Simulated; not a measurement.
# InP: stackings, part 2 of 4

This session works out how other stackings of the layers compare in energy and gap, starting from InP. The parent is relaxed first.

DFT PBE, scalar-relativistic, plane waves, PAW. The cell was made up by rule, so the compound may not exist in this form.

### Step 5. Relaxing again on a mesh for the new cell

input.yaml reads:

```yaml
crystal:
  lattice:
    - [4.2065607991, -2.93e-07, 0.0]
    - [-2.1032801458, 3.6429886611, 0.0]
    - [0.0, 0.0, 6.9031360966]
  atoms:
    - { symbol: In, position: [0.0, 0.0, 0.0001412065] }
    - { symbol: P, position: [0.0, 0.0, 0.3748587935] }
    - { symbol: In, position: [0.3333333333, 0.6666666667, 0.5001412065] }
    - { symbol: P, position: [0.3333333333, 0.6666666667, 0.8748587935] }
basis:
  ecutwfc: 420
kpoints:
  mp_grid: { grid: [12, 12, 6] }
hamiltonian:
  xc: pbe
scf:
  occupations: { method: gaussian, width: 0.02 }
output:
  forces: true
  stress: true
  eigenvalues: true
relax:
  adjacent_minimum: "off"
  f_tol: 0.005
  max_steps: 80
  cell: { stress_tol: 0.05 }
```

Launch:

```sh
$ dft run input.yaml --threads 1 --pin off --max-ram 2560MiB --backend cpu --events-out ev --progress --plain --runs-dir out
```

Output, cut to the lines that bear on the results:

```text
Warning: RAYON_NUM_THREADS=1 ignored (pool sized by the plan → 1); use --threads N
[...]
Pseudopotentials: kind: paw
Pseudopotential: In, paw, valence charge 13, recommended cutoff 420 eV (normal), In.paw
Pseudopotential: P, paw, valence charge 5, recommended cutoff 420 eV (normal), P.paw
Functional definition: PBE
[...]
Crystal: 4 atoms, lattice volume = 105.787 Å³
[...]
  cell:  # Å, volume = 105.7868 Å³
    - [4.206560799109025, -2.9300263089921325e-7, 0.0]
    - [-2.103280145806791, 3.6429886610935, 0.0]
    - [0.0, 0.0, 6.9031360966]
  atoms:
    - { symbol: In, position: [9.25185853962003e-18, -5.08852219630634e-17, 0.00014120649999999998] }
    - { symbol: P, position: [9.25185853962003e-18, -5.08852219630634e-17, 0.37485879349999995] }
    - { symbol: In, position: [0.33333333333333326, 0.6666666666666665, 0.5001412064999999] }
    - { symbol: P, position: [0.33333333333333326, 0.6666666666666665, 0.8748587934999997] }
```

Run time: 44 s. Hardware: 1 thread of Arm Neoverse V1, shared host; peak memory 0.43 GiB.

Relaxation path:

| step | E - E(step 1) (eV/cell) | largest force component (eV/Å) | pressure (GPa) | volume (Å³) |
| --- | --- | --- | --- | --- |
| 1 | 0.0000 | 0.0014 | 0.01 | 105.79 |
| 2 | 0.0000 | 0.0014 | 0.01 | 105.79 |

Step 1 is the start. Step 2 repeats the geometry before it on a plane-wave basis chosen anew for that cell, so its energy need not be comparable with the rows above.

|  | before | after | change |
| --- | --- | --- | --- |
| a (Å) | 4.207 | 4.207 | 0.0 % |
| b (Å) | 4.207 | 4.207 | 0.0 % |
| c (Å) | 6.903 | 6.903 | 0.0 % |
| volume (Å³/atom) | 26.45 | 26.45 | 0.0 % |
| shortest distance (Å) | 2.578 | 2.578 | 0.0 % |
| space group (0.01 Å) | P6_3mc | P6_3mc | same |

Forces and stress were held to the start's 12 operations: a distortion of lower symmetry was not tested.

### Step 6. Building the stacking ABC (kkk)

Close-packed layers are stacked in the order given (tetrahedral net, a letter for each double layer) and fully relaxed; h and k in a name mark layers with hexagonal and cubic surroundings. Energies count from the base stacking, -3176.9988 eV an atom.

The cell holds 3 In, 3 P: a = 4.207 Å, b = 4.207 Å, c = 10.355 Å, α = 90.00°, β = 90.00°, γ = 120.00°.

### Step 7. The relaxation run

input.yaml reads:

```yaml
crystal:
  lattice:
    - [4.2065607991, 0.0, 0.0]
    - [-2.1032803996, 3.6429885146, 0.0]
    - [0.0, 0.0, 10.3547041449]
  atoms:
    - { symbol: In, position: [0.0, 0.0, 0.0] }
    - { symbol: P, position: [0.0, 0.0, 0.25] }
    - { symbol: In, position: [0.3333333333, 0.6666666667, 0.3333333333] }
    - { symbol: P, position: [0.3333333333, 0.6666666667, 0.5833333333] }
    - { symbol: In, position: [0.6666666667, 0.3333333333, 0.6666666667] }
    - { symbol: P, position: [0.6666666667, 0.3333333333, 0.9166666667] }
basis:
  ecutwfc: 420
kpoints:
  mp_grid: { grid: [12, 12, 4] }
hamiltonian:
  xc: pbe
scf:
  occupations: { method: gaussian, width: 0.02 }
output:
  forces: true
  stress: true
  eigenvalues: true
  populations: true
relax:
  adjacent_minimum: "off"
  f_tol: 0.01
  max_steps: 45
  cell: { stress_tol: 0.05 }
```

Launch:

```sh
$ dft run input.yaml --threads 1 --pin off --max-ram 2560MiB --backend cpu --events-out ev --progress --plain --runs-dir out
```

Output:

```text
Warning: RAYON_NUM_THREADS=1 ignored (pool sized by the plan → 1); use --threads N
Engine: dft, aarch64-unknown-linux-gnu
Pseudopotentials: kind: paw
Pseudopotential: In, paw, valence charge 13, recommended cutoff 420 eV (normal), In.paw
Pseudopotential: P, paw, valence charge 5, recommended cutoff 420 eV (normal), P.paw
Functional definition: PBE
  parameter kappa = 0.804
  parameter beta = 0.06672455060314922
  exchange = pbe_x(kappa = kappa, mu = beta*pi^2/3)
  correlation = pbe_c(beta = beta)
Crystal: 6 atoms, lattice volume = 158.680 Å³
Basis set: ecut = 420 eV, 3065 PW (Γ), exchange–correlation on 60×60×144 points (8 copies of the dense FFT grid, shifted against one another)
Bands: 33, of which v1, the nominal top of the filled ones, is band 27 counted from 1 (26 counted from 0)
Symmetry: 18 space group operations
Space group: R3m (ITA 160), of the structure as read, at distance tolerance 5.4e-5 Å
k-points: 69 of 576 (time reversal used)
Non-local potential: In, projectors of the file, l = 0: 2, l = 1: 2, l = 2: 2, l = 3: 2
Non-local potential: P, projectors of the file, l = 0: 2, l = 1: 2, l = 2: 2
PAW form: soft (Blöchl's): semilocal exchange-correlation on the pseudo side does not see the compensation charge
PAW one-centre angular grid: In, 590 points (default); XC on 64 Gauss nodes
PAW one-centre angular grid: P, 110 points (default); XC on 64 Gauss nodes
Initial density: superposition of atomic densities (neutral atoms: chi_scale 0, normalization atom), corrected by the library's trained network
Initial wavefunctions: pseudopotential atomic-orbital guess
Functional: x = pbe(κ = 0.804, μ = 0.2195149727645171), c = pbe(β = 0.06672455060314922)
SCF iter   1: F=—  HF=-19062.031473 eV  |F-HF|=—  |Δ(HF+E_count)|=         —  Δρ=1.83e-3  dr2=1.23e-2  ethr=1.77e-3  ⟨swp⟩=8.9  Hψ=11708  notcnv=0
preconditioner: auto → Resta (q_TF=auto, 2.280 Å⁻¹)  ε∞=3.7  [insulator: Δε(μ)=0.425 eV  Ē_g=13.128 eV  σ=0.020 eV  W_gap=1.00  n_scr=36 (ndim 8)  ℏωp=21.7 eV  f_vac=0.028  D(μ)=0.00/eV (n_scr^D=0)  ε∞_Penn≈3.7]
SCF iter   2: F=—  HF=-19062.025091 eV  |F-HF|=—  |Δ(HF+E_count)|=   6.38e-3  Δρ=9.14e-4  dr2=2.47e-3  ethr=2.28e-5  ⟨swp⟩=2.8  Hψ=5010  notcnv=0  defer=116
SCF iter   3: F=—  HF=-19062.025097 eV  |F-HF|=—  |Δ(HF+E_count)|=   6.42e-6  Δρ=3.11e-4  dr2=2.51e-4  ethr=4.57e-6  ⟨swp⟩=2.5  Hψ=3790  notcnv=0  defer=116
SCF iter   4: F=—  HF=-19062.025273 eV  |F-HF|=—  |Δ(HF+E_count)|=   1.75e-4  Δρ=1.25e-4  dr2=4.53e-5  ethr=4.64e-7  ⟨swp⟩=2.2  Hψ=3112  notcnv=0  defer=116
SCF iter   5: F=—  HF=-19062.025334 eV  |F-HF|=—  |Δ(HF+E_count)|=   6.09e-5  Δρ=2.21e-5  dr2=1.02e-6  ethr=8.40e-8  ⟨swp⟩=2.0  Hψ=2998  notcnv=0  defer=116
SCF iter   6: F=-19062.025337 eV  HF=-19062.025337 eV  |F-HF|=5.60e-8  |Δ(HF+E_count)|=   3.02e-6  Δρ=3.28e-6  dr2=1.58e-8  ethr=1.85e-10  ⟨swp⟩=11.7  Hψ=11698  notcnv=0
SCF 1 converged in 6 iterations: F = -19062.025337 eV  dr2 = 1.58e-8
relax step   1: F+E_penalty+E_count = -19062.02533660 eV  Δ(F+E_penalty+E_count) = +0.000e0 eV  max|allowed force component| = 3.837e-2 eV/Å  Δτ_max = 0.0000 Å  P = +0.027 GPa  Ω = 158.680 Å³  (6 SCF iters, dr2 threshold 1.00e-7 eV, accepted)
Crystal: 6 atoms, lattice volume = 158.759 Å³
Basis set: ecut = 420 eV, 3113 PW (Γ), exchange–correlation on 60×60×144 points (8 copies of the dense FFT grid, shifted against one another)
Initial density: handed on by an earlier stage of this run
Initial wavefunctions: those handed on with the density
iter 1 solved again at ethr=1.64e-7 eV; its pass at ethr=3.10e-3 eV (dr2=8.86e-5 eV) is discarded
SCF iter   1: F=—  HF=-19062.026270 eV  |F-HF|=—  |Δ(HF+E_count)|=         —  Δρ=2.70e-4  dr2=1.47e-4  ethr=1.64e-7  ⟨swp⟩=3.3  Hψ=13790  notcnv=0
preconditioner: auto → Resta (q_TF=auto, 2.279 Å⁻¹)  ε∞=3.7  [insulator: Δε(μ)=0.438 eV  Ē_g=13.111 eV  σ=0.020 eV  W_gap=1.00  n_scr=36 (ndim 8)  ℏωp=21.7 eV  f_vac=0.021  D(μ)=0.00/eV (n_scr^D=0)  ε∞_Penn≈3.7]
SCF iter   2: F=—  HF=-19062.026227 eV  |F-HF|=—  |Δ(HF+E_count)|=   4.32e-5  Δρ=1.49e-4  dr2=4.01e-5  ethr=1.64e-7  ⟨swp⟩=2.5  Hψ=3497  notcnv=0
SCF iter   3: F=—  HF=-19062.026215 eV  |F-HF|=—  |Δ(HF+E_count)|=   1.18e-5  Δρ=1.54e-5  dr2=5.88e-7  ethr=7.42e-8  ⟨swp⟩=2.0  Hψ=3097  notcnv=0
SCF iter   4: F=-19062.026215 eV  HF=-19062.026215 eV  |F-HF|=2.01e-8  |Δ(HF+E_count)|=   4.43e-8  Δρ=5.40e-6  dr2=5.53e-8  ethr=6.38e-10  ⟨swp⟩=7.0  Hψ=10656  notcnv=0
SCF 2 converged in 4 iterations: F = -19062.026215 eV  dr2 = 5.53e-8
relax step   2: F+E_penalty+E_count = -19062.02621495 eV  Δ(F+E_penalty+E_count) = -8.783e-4 eV  max|allowed force component| = 4.158e-3 eV/Å  Δτ_max = 0.0012 Å  P = -0.005 GPa  Ω = 158.759 Å³  energy of the carried Pulay correction = -1.719e-5 eV  (4 SCF iters, dr2 threshold 3.45e-7 eV, accepted)
Crystal: 6 atoms, lattice volume = 158.750 Å³
Basis set: ecut = 420 eV, 3125 PW (Γ), exchange–correlation on 60×60×144 points (8 copies of the dense FFT grid, shifted against one another)
iter 1 solved again at ethr=2.00e-8 eV; its pass at ethr=3.10e-3 eV (dr2=1.08e-5 eV) is discarded
SCF iter   1: F=—  HF=-19062.026311 eV  |F-HF|=—  |Δ(HF+E_count)|=         —  Δρ=9.87e-5  dr2=1.21e-5  ethr=2.00e-8  ⟨swp⟩=3.3  Hψ=13373  notcnv=0
preconditioner: auto → Resta (q_TF=auto, 2.279 Å⁻¹)  ε∞=3.7  [insulator: Δε(μ)=0.441 eV  Ē_g=13.111 eV  σ=0.020 eV  W_gap=1.00  n_scr=36 (ndim 8)  ℏωp=21.7 eV  f_vac=0.020  D(μ)=0.00/eV (n_scr^D=0)  ε∞_Penn≈3.7]
SCF iter   2: F=—  HF=-19062.026302 eV  |F-HF|=—  |Δ(HF+E_count)|=   9.38e-6  Δρ=5.33e-5  dr2=3.99e-6  ethr=2.00e-8  ⟨swp⟩=1.0  Hψ=2277  notcnv=0
SCF iter   3: F=—  HF=-19062.026301 eV  |F-HF|=—  |Δ(HF+E_count)|=   1.11e-6  Δρ=5.06e-6  dr2=4.75e-8  ethr=7.39e-9  ⟨swp⟩=2.0  Hψ=3096  notcnv=0
SCF iter   4: F=-19062.026301 eV  HF=-19062.026301 eV  |F-HF|=2.02e-9  |Δ(HF+E_count)|=   2.01e-8  Δρ=1.57e-6  dr2=5.18e-9  ethr=2.66e-11  ⟨swp⟩=6.6  Hψ=10062  notcnv=0
SCF 3 converged in 4 iterations: F = -19062.026301 eV  dr2 = 5.18e-9
relax step   3: F+E_penalty+E_count = -19062.02630063 eV  Δ(F+E_penalty+E_count) = -8.568e-5 eV  max|allowed force component| = 1.238e-3 eV/Å  Δτ_max = 0.0011 Å  P = -0.001 GPa  Ω = 158.750 Å³  energy of the carried Pulay correction = -1.516e-5 eV  (4 SCF iters, dr2 threshold 1.43e-8 eV, accepted)
Initial wavefunctions: pseudopotential atomic-orbital guess (no wavefunctions were taken with the density)
iter 1 solved again at ethr=3.80e-7 eV; its pass at ethr=3.10e-3 eV (dr2=2.05e-4 eV) is discarded
SCF iter   1: F=—  HF=-19062.026320 eV  |F-HF|=—  |Δ(HF+E_count)|=         —  Δρ=6.71e-6  dr2=1.06e-8  ethr=3.80e-7  ⟨swp⟩=3.5  Hψ=18117  notcnv=0
eigensolver tolerance schedule: the retry pair's looser diagonalisation over-reported the residual by 19278.60 of it (diagonalisation noise at an unbounded share of the residual, at the tolerance the schedule requests for it); recorded, not acted on — ethr = c·dr2/N_el stays at c = 1.0e-1
preconditioner: auto → Resta (q_TF=auto, 2.279 Å⁻¹)  ε∞=3.7  [insulator: Δε(μ)=0.442 eV  Ē_g=13.111 eV  σ=0.020 eV  W_gap=1.00  n_scr=36 (ndim 8)  ℏωp=21.7 eV  f_vac=0.020  D(μ)=0.00/eV (n_scr^D=0)  ε∞_Penn≈3.7]
SCF iter   2: F=—  HF=-19062.026314 eV  |F-HF|=—  |Δ(HF+E_count)|=   6.16e-6  Δρ=3.48e-6  dr2=3.72e-9  ethr=1.97e-11  ⟨swp⟩=4.0  Hψ=5303  notcnv=0
SCF iter   3: F=—  HF=-19062.026314 eV  |F-HF|=—  |Δ(HF+E_count)|=   2.81e-7  Δρ=5.49e-7  dr2=5.01e-10  ethr=6.89e-12  ⟨swp⟩=2.0  Hψ=3105  notcnv=0
SCF iter   4: F=—  HF=-19062.026314 eV  |F-HF|=—  |Δ(HF+E_count)|=   1.62e-9  Δρ=2.41e-7  dr2=7.35e-11  ethr=1.00e-12  ⟨swp⟩=2.0  Hψ=2912  notcnv=0
SCF iter   5: F=-19062.026314 eV  HF=-19062.026314 eV  |F-HF|=3.27e-11  |Δ(HF+E_count)|=  5.09e-10  Δρ=6.46e-8  dr2=6.06e-12  ethr=1.00e-12  ⟨swp⟩=6.3  Hψ=8743  notcnv=0
SCF 4 converged in 5 iterations: F = -19062.026314 eV  dr2 = 6.06e-12
relax step   4: F+E_penalty+E_count = -19062.02631386 eV  Δ(F+E_penalty+E_count) = -1.323e-5 eV  max|allowed force component| = 1.227e-3 eV/Å  Δτ_max = 0.0000 Å  P = -0.001 GPa  Ω = 158.750 Å³  stress off target by 3.31e-3 GPa  SCF on the basis re-selected at this cell (its energy is not comparable with the rows above)  (5 SCF iters)
basis re-selected at this cell: Δ(F+E_penalty+E_count) = -1.323e-5 eV, ΔP = +0.000 GPa vs the last step (what re-selecting the basis moved, of the pressure what is left beyond the Pulay correction that the steps carried, after the strain that the cell walked since its last selection, with what the two solves' SCF thresholds leave and, on support functions, any second-order correction that the steps lacked; it is no measure of the basis error at this ecutwfc). This SCF's stress stands 3.31e-3 GPa from its target on what of the cell is left free (relax.cell.stress_tol is 5.00e-2 GPa) and its largest allowed force component is 1.23e-3 eV/Å (relax.f_tol is 1.00e-2 eV/Å): within both
SCF converged after 5 iterations
Free energy (F): -19062.026314 eV
Harris-Foulkes:  -19062.026314 eV  (|F-HF|=3.27e-11)
Internal energy: -19062.026314 eV  (E = F + TS)
E sigma→0 (E₀):  -19062.026314 eV
Fermi energy:    6.598088 eV
--- Per-component energies (eV) ---
  E_band       = -183.604951
  E_kinetic    = 936.566322
  E_local      = -4284.970806  (includes V_loc(G=0)·N_el)
  E_nonlocal   = 1203.867132
  E_hartree    = 1687.421793
  E_xc         = -828.001470
  E_vxc        = -477.188014  (∫ρ·V_xc dr)
  E_paw        = -14175.375431  (= ΣΔE_a)
  E_vpaw       = -936.723349  (= ΣTr[D̂ρ^β])
  E_aug_tail   = 0.000085  (compensation charges beyond the density's cutoff)
  E_ewald      = -3601.533940
  E_smearing   = -0.000000  (= −TS)
  E_closure    = 0.000000  (closes the sum)
  Σ components = -19062.026314   (vs F -19062.026314, Δ=0.00e0)
--- Forces (eV/Å), atoms counted from 1 ---
  atom   1  In    -0.00000000    -0.00000000     0.00122693
  atom   2  P     -0.00000000     0.00000000    -0.00122697
  atom   3  In     0.00000000    -0.00000000     0.00122693
  atom   4  P     -0.00000000     0.00000000    -0.00122697
  atom   5  In    -0.00000000    -0.00000000     0.00122693
  atom   6  P     -0.00000000     0.00000000    -0.00122697
  max |Σ_I F_I| component: 1.42e-7 eV/Å
--- Stress (GPa, compression-positive) ---
       -0.000311      -0.000000       0.000000
       -0.000000      -0.000311      -0.000000
        0.000000      -0.000000      -0.003310
  P = ⅓ Tr σ = -0.0013 GPa (-0.013 kbar)
--- Band table (eV; the first three rows and the last of 69) ---
  k-point 0: bands = ["-7.7916", "-7.7916", "-7.7176", "-7.7176", "-7.7175", "-7.6904", "-7.6904", "-7.6904", "-7.6904", "-7.5888", "-7.5888", "-7.5830", "-7.5830", "-7.5830", "-7.5830", "-4.8094", "-3.7817", "-3.7817", "1.9788", "1.9788", "5.6581", "5.6581", "5.6581", "5.6581", "6.3761", "6.3761", "6.3769", "6.8187", "7.9062", "7.9062", "10.4639", "10.4639", "10.4641"]
  k-point 1: bands = ["-7.8086", "-7.7678", "-7.7244", "-7.7146", "-7.7146", "-7.6979", "-7.6979", "-7.6860", "-7.6860", "-7.5888", "-7.5888", "-7.5865", "-7.5865", "-7.5791", "-7.5791", "-4.7356", "-4.1867", "-3.4086", "1.2046", "3.0299", "5.4286", "5.5228", "5.5228", "5.8622", "5.8622", "6.2955", "6.2955", "7.5402", "7.7981", "8.0293", "10.4818", "10.5887", "10.5887"]
  k-point 2: bands = ["-7.8147", "-7.7431", "-7.7431", "-7.7070", "-7.7070", "-7.7070", "-7.7070", "-7.6847", "-7.6847", "-7.5884", "-7.5884", "-7.5884", "-7.5884", "-7.5774", "-7.5774", "-4.5208", "-4.5208", "-3.2451", "0.9052", "4.2171", "4.2171", "5.4758", "5.4758", "6.0966", "6.0966", "6.0966", "6.0966", "7.7582", "8.0008", "8.0008", "10.7944", "10.7944", "10.8768"]
  k-point 68: bands = ["-7.8355", "-7.8355", "-7.8355", "-7.6720", "-7.6720", "-7.6720", "-7.6470", "-7.6470", "-7.6470", "-7.5999", "-7.5999", "-7.5999", "-7.5774", "-7.5774", "-7.5774", "-2.7837", "-2.7837", "-2.7837", "1.0691", "1.0691", "1.0691", "3.4894", "3.4894", "3.4894", "4.4547", "4.4547", "4.4547", "9.8914", "9.8914", "9.8914", "10.6513", "10.6513", "10.6513"]
--- Relaxed structure (3 steps of the walk, 3 accepted, 1 SCFs on fresh bases) ---
  F+E_penalty+E_count = -19062.02631386 eV   max|allowed force component| = 1.227e-3 eV/Å   (the final SCF, on the basis selected at the relaxed cell)
  cell:  # Å, volume = 158.7499 Å³
    - [4.2141419847725095, 2.8919500513651354e-11, -1.4529187886066045e-30]
    - [-2.1070709924112996, 3.6495540139531086, 1.8267264390598796e-19]
    - [-7.136985697195808e-30, 5.192223844321921e-19, 10.322012378871017]
  atoms:
    - { symbol: In, position: [5.010421415763276e-22, 1.0020842831664038e-21, -9.526544113968957e-6] }
    - { symbol: P, position: [-5.010421415759605e-22, -1.002084283166233e-21, 0.250009526544114] }
    - { symbol: In, position: [0.3333333333333333, 0.6666666666666667, 0.3333238067892193] }
    - { symbol: P, position: [0.3333333333333333, 0.6666666666666667, 0.5833428598774473] }
    - { symbol: In, position: [0.6666666666666666, 0.33333333333333337, 0.6666571401225527] }
    - { symbol: P, position: [0.6666666666666666, 0.33333333333333337, 0.9166761932107805] }
--- Löwdin populations: 6 sites ---
  site symbol       q [e]
     0     In     12.6982
     1      P      5.2597
     2     In     12.6982
     3      P      5.2597
     4     In     12.6982
     5      P      5.2597
  spilling = 0.002334 (of n_electrons = 54.000000)
```

Wall time 2.6 min (1 thread of Arm Neoverse V1, shared host); peak memory 0.55 GiB.

Step by step:

```csv
step,energy from step 1 (eV/cell),largest force component (eV/Å),pressure (GPa),volume (Å³)
1,0.0000,0.0384,0.03,158.68
2,-0.0009,0.0042,0.00,158.76
3,-0.0010,0.0012,0.00,158.75
4,-0.0010,0.0012,0.00,158.75
```

Step 1 is the start. Step 4 repeats the geometry before on a plane-wave basis chosen anew for that cell, so the energy can jump there without any move; the table keeps such jumps.

| input's cell | before | after | change |
| --- | --- | --- | --- |
| a (Å) | 4.207 | 4.214 | +0.2 % |
| b (Å) | 4.207 | 4.214 | +0.2 % |
| c (Å) | 10.355 | 10.322 | -0.3 % |
| volume (Å³/atom) | 26.45 | 26.46 | +0.0 % |

By site:

```csv
atom,Löwdin electrons
In1,12.70
P2,5.26
In3,12.70
P4,5.26
In5,12.70
P6,5.26
```

### Step 8. Variant: basis.precision f64, lower_state_search standard, eigensolver.kind davidson, scf.algorithm direct_min

input.yaml reads:

```yaml
crystal:
  lattice:
    - [4.2141419848, 0.0, 0.0]
    - [-2.1070709924, 3.649554014, 0.0]
    - [0.0, 0.0, 10.3220123789]
  atoms:
    - { symbol: In, position: [0.0, 0.0, -9.5265e-06] }
    - { symbol: P, position: [0.0, 0.0, 0.2500095265] }
    - { symbol: In, position: [0.3333333333, 0.6666666667, 0.3333238068] }
    - { symbol: P, position: [0.3333333333, 0.6666666667, 0.5833428599] }
    - { symbol: In, position: [0.6666666667, 0.3333333333, 0.6666571401] }
    - { symbol: P, position: [0.6666666667, 0.3333333333, 0.9166761932] }
basis:
  ecutwfc: 420
  precision: f64
kpoints:
  mp_grid: { grid: [12, 12, 4] }
hamiltonian:
  xc: pbe
scf:
  occupations: { method: gaussian, width: 0.02 }
  lower_state_search: standard
  eigensolver: { kind: davidson }
  algorithm: direct_min
output:
  forces: true
  eigenvalues: true
  stress: true
```

Launch:

```sh
$ dft run input.yaml --threads 1 --pin off --max-ram 2560MiB --backend cpu --events-out ev --progress --plain --runs-dir out
```

Output, cut to the lines that bear on the results:

```text
Warning: RAYON_NUM_THREADS=1 ignored (pool sized by the plan → 1); use --threads N
[...]
Pseudopotentials: kind: paw
Pseudopotential: In, paw, valence charge 13, recommended cutoff 420 eV (normal), In.paw
Pseudopotential: P, paw, valence charge 5, recommended cutoff 420 eV (normal), P.paw
Functional definition: PBE
[...]
Crystal: 6 atoms, lattice volume = 158.750 Å³
[...]
  atom   3  In     0.00000000    -0.00000000     0.00122614
  atom   4  P     -0.00000000     0.00000000    -0.00122710
  atom   5  In     0.00000000    -0.00000000     0.00122614
  atom   6  P      0.00000000     0.00000000    -0.00122710
[...]
--- Stress (GPa, compression-positive) ---
       -0.000339       0.000000       0.000000
        0.000000      -0.000339      -0.000000
        0.000000      -0.000000      -0.003336
  P = ⅓ Tr σ = -0.0013 GPa (-0.013 kbar)
--- Band table (eV; the first three rows and the last of 69) ---
[...]
```

It took 94 s on 1 thread of Arm Neoverse V1, shared host; peak memory 0.83 GiB.

| run | ending | energy change | pressure (GPa) | gap (eV) | force (eV/Å) | cycles | time |
| --- | --- | --- | --- | --- | --- | --- | --- |
| step 7 | converged | 0 | 0.0 | 0.44 | 0.00 | - | 2.6 min |
| variant | converged | 0.0 meV/atom | 0.0 | 0.44 | 0.00 | 5 | 94 s |

The changed input (arithmetic precision, search for lower states and solver) leaves the energy the same to the digits printed.

Read-outs of the relaxation:

| Item | Value |
| --- | --- |
| excess energy (meV/atom) | -5.6 |
| layer spacing (Å) | 3.441 |
| a (Å) | 4.214 |
| gap on the mesh (eV) | 0.44 |

### Step 9. Next: the stacking ABCB (hkhk)

Close-packed layers are stacked in the order given (tetrahedral net, a letter for each double layer) and fully relaxed; h and k in a name mark layers with hexagonal and cubic surroundings. Energies count from the base stacking, -3176.9988 eV an atom.

The cell holds 4 In, 4 P: a = 4.207 Å, b = 4.207 Å, c = 13.806 Å, α = 90.00°, β = 90.00°, γ = 120.00°.

(Continued in part 3 of 4.)
